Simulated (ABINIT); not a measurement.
Runs of ABINIT 10.8.3 (patched build) on CmAs. Symmetry: Fm-3m, No. 225, cubic system. The conventional cell has a = 5.901 Å, b = 5.901 Å, c = 5.901 Å, α = 90.00°, β = 90.00°, γ = 90.00°. Cm (site symmetry m-3m) has 6 As at 2.95 Å as nearest neighbours. As (site symmetry m-3m) is surrounded by 6 Cm at 2.95 Å. 

| task | level | cell | k mesh | cutoff (eV) | bands in the sums | broadening (eV) | scissor shift (eV) | tensor components | pulay history (npulayit) | other keys | gap on the mesh (eV) | pressure (GPa) | moment (μB) |
| --- | --- | --- | --- | --- | --- | --- | --- | --- | --- | --- | --- | --- | --- |
| single point | PBE | as given | 6 × 6 × 6 | 1687 | - | - | - | - | - | - | none | 1.1 | 6.97 |
| optical spectrum | PBE | as given | 6 × 6 × 6, with 4 shifts | 1687 | 30 | 0.2 | 0 | [11] | - | - | - | 1.1 | (a) |
| single point | BLYP | cell stretched | 6 × 6 × 6 | 1442 | - | - | - | - | - | - | none | -0.6 | 7.00 |
| optical spectrum | BLYP | volume scaled by 1.08 | 6 × 6 × 6, with 4 shifts | 1442 | 34 | 0.05 | 0 | [11] | 12 | npulayit = 12 | - | -0.6 | 6.99 |

Alike in all rows: potentials or basis PseudoDojo NC SR PBE v0.4.1 standard with unnamed-code NC actinides; spin collinear, ferromagnetic start; smearing fermi-dirac 0.05 eV.

Question: Estimate the missing entries.

Answer: (a) 6.96.

Caveats: the magnetic or orbital state may not be the lowest; spin-orbit coupling is left out, which moves the levels of the heavy elements; the intraband (Drude) term is left out (some runs); spectra need much finer meshes, so this one isn't converged (some runs); independent-particle spectra lack excitons (some runs); the cutoff is short for stress, so the pressure is rough (some runs); Libxc's GGAs can fail where the two spin gradients oppose each other (some runs).

A k mesh can miss the band edges, and the runs leave out spin-orbit coupling on As, Cm.

A gap of «none» marks a metal or a gap under the smearing width.

Cost: 4 timed runs behind this (inputs of 2 atoms) needed 2.5 to 10 min of wall time each, on 4 MPI ranks of Intel Xeon 6975P-C (Granite Rapids) or Intel Xeon Platinum 8488C (Sapphire Rapids). Among them: BLYP single point, 2.5 min; PBE single point, 2.5 min. The times give a sense of scale, and aren't a controlled comparison. The hosts were shared, so the times are rough.
